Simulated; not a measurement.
Write a Python script for the program's Python interface that makes energies of removing a hydrogen of CH6BClSi, SMILES BC([SiH3])Cl. Settings (for the species named): r2SCAN, cc-pVDZ basis, multiplicity 1.

```json
{"atom": "B", "x (Å)": "-0.6959", "y (Å)": "1.2492", "z (Å)": "-0.4436"}
{"atom": "C", "x (Å)": "-0.5920", "y (Å)": "-0.2867", "z (Å)": "-0.3560"}
{"atom": "Si", "x (Å)": "0.8639", "y (Å)": "-0.7019", "z (Å)": "0.6840"}
{"atom": "Cl", "x (Å)": "-0.3000", "y (Å)": "-0.9708", "z (Å)": "-1.9818"}
{"atom": "H", "x (Å)": "-0.6989", "y (Å)": "1.8348", "z (Å)": "-1.5194"}
{"atom": "H", "x (Å)": "-0.9256", "y (Å)": "1.9477", "z (Å)": "0.5214"}
{"atom": "H", "x (Å)": "-1.4726", "y (Å)": "-0.7112", "z (Å)": "0.1135"}
{"atom": "H", "x (Å)": "1.0681", "y (Å)": "-2.1476", "z (Å)": "0.7871"}
{"atom": "H", "x (Å)": "0.7233", "y (Å)": "-0.1245", "z (Å)": "2.0874"}
{"atom": "H", "x (Å)": "2.1129", "y (Å)": "-0.1402", "z (Å)": "0.1104"}
```

Script `bde_ch6bclsi.py`:
```python
# -*- coding: utf-8 -*-
"""X-H bond energies of CH6BClSi without relaxation."""

import logging
import sys

import dft as az
from ase import Atoms

logging.basicConfig(stream=sys.stdout, format="%(levelname)s %(message)s")
logger = logging.getLogger("ch6bclsi")
logger.setLevel(logging.INFO)


def total_energy(molecule, charge=0, unpaired=0):
    calc = (
        molecule.calculation()
        .basis(gaussian="cc-pVDZ")
        .functional("r2scan")
    )
    if charge:
        calc = calc.charge(charge)
    if unpaired:
        calc = calc.spin("collinear", total=unpaired)
    report = calc.run(threads=1, pin="off").report
    if report["published_state_doubts"]:
        print("  doubts:", report["published_state_doubts"])
    return report["free_energy_ev"]

def without(molecule, index):
    rest = az.Crystal.molecule()
    for i, site in enumerate(molecule.cartesian_sites):
        if i != index:
            rest = rest.atom(site.symbol, site.position_ang)
    return rest

atoms = Atoms(["B", "C", "Si", "Cl", "H", "H", "H", "H", "H", "H"], positions=[
    [-0.6959, 1.2492, -0.4436],
    [-0.592, -0.2867, -0.356],
    [0.8639, -0.7019, 0.684],
    [-0.3, -0.9708, -1.9818],
    [-0.6989, 1.8348, -1.5194],
    [-0.9256, 1.9477, 0.5214],
    [-1.4726, -0.7112, 0.1135],
    [1.0681, -2.1476, 0.7871],
    [0.7233, -0.1245, 2.0874],
    [2.1129, -0.1402, 0.1104],
])
mol = az.Crystal.molecule_from_ase(atoms)

whole = total_energy(mol, 0)
hydrogen = total_energy(az.Crystal.molecule().atom("H", (0, 0, 0)), 0, 1)
logger.info(f"E(molecule) = {whole:.5f} eV, E(H) = {hydrogen:.5f} eV")
for index in [5, 6, 9]:
    radical = total_energy(without(mol, index), 0, 1)
    logger.info(f"H{index}: homolysis {96.485332 * (radical + hydrogen - whole):.1f} kJ/mol")
```

```console
$ python bde_ch6bclsi.py
INFO E(molecule) = -22207.62519 eV, E(H) = -13.58415 eV
INFO H5: homolysis 429.9 kJ/mol
INFO H6: homolysis 412.1 kJ/mol
INFO H9: homolysis 382.3 kJ/mol
```

Caveats:
- Total energies depend on the basis set; only differences at equal settings carry meaning.
- The geometry is a force-field or estimated start, not a minimum of this method, and the basis set is short of its limit. All parts are taken at fixed geometry, without zero-point energy.
- Run time: 64 s on 1 thread of Arm Neoverse N1 (shared host), peak memory 0.27 GiB.
